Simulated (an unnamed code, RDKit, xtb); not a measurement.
**C4H11BN2: which of the isomers drawn lies lowest?**

Which of a sample of isomers of C4H11BN2 is the most stable in the gas at 298.15 K, and what are its properties? The sample is small against all isomers, and the most stable one of this formula need not be in it.

Plan: many cheap relaxations first (GFN2-xTB), then density-functional screening, relaxation at r2SCAN-D4/def2-SVP, vibrations (at GFN2-xTB) and a final energy. The numbers are computed, not measured.

1 further run of the same task is left out (set aside as unsound or not needed).

**1. Drawing up candidates**

Isomers were taken from a list of plausible structures; this is a sample, not all of them. That gives 14 candidates.

```tsv
label	SMILES	spin
c074	CCB1NCCN1	singlet
c317	[BH3-][NH2+]CCCC#N	singlet
c425	CC1(C)CNBN1	singlet
c432	C=CCN(C)BN	singlet
c460	CCN1BNCC1	singlet
c471	CC[C@@H]1CNBN1	singlet
c496	C[N+]1(C)[BH2-]N=CC1	singlet
c513	CC#[N+][BH2-]N(C)C	singlet
c666	CC#C[B@H-]([NH3+])NC	singlet
c673	NBNC1CCC1	singlet
c856	CB1NC[C@H](C)N1	singlet
c880	NB(N)C1CCC1	singlet
c928	C=C(C)CB(N)N	singlet
c935	CB(N)NC1CC1	singlet
```

Candidates are built by distance geometry, with a force field where one applies, in up to four conformers (letters a to d).

Q: Predict the outcome of this search (final energies at CCSD(T)/def2-SVP + MP2/def2-TZVPP - MP2/def2-SVP).

| quantity | value |
| --- | --- |
| lowest structure found | CB1NC[C@H](C)N1, singlet |
| next finalist | CCB1NCCN1, singlet, 6.3 kcal/mol higher in G |
| share at equilibrium, among the finalists | 100.0 % |

The lowest structure found is `CB1NC[C@H](C)N1`. Among the finalists first place is clear (6.3 kcal/mol); structures outside the list aren't covered. HF/STO-3G, r2SCAN-D4/def2-SVP, r2SCAN-D4/def2-SVP, relaxed, HF/def2-SVP and MP2/def2-SVP already put its bonding pattern lowest among the structures in one piece; GFN2-xTB favours the singlet CC1(C)CNBN1. 2 minima inside the window were never screened. Lowest found is not proven lowest: the search is finite, and each finalist counts with one conformer. Only 14 drawn patterns were tried, so whole families of isomers are missing, and the result ranks this sample alone.

Hardware: 96 of the runs behind this (inputs of 18 atoms), on 4 threads of Arm Neoverse V1. One program was a development build of the unnamed code.
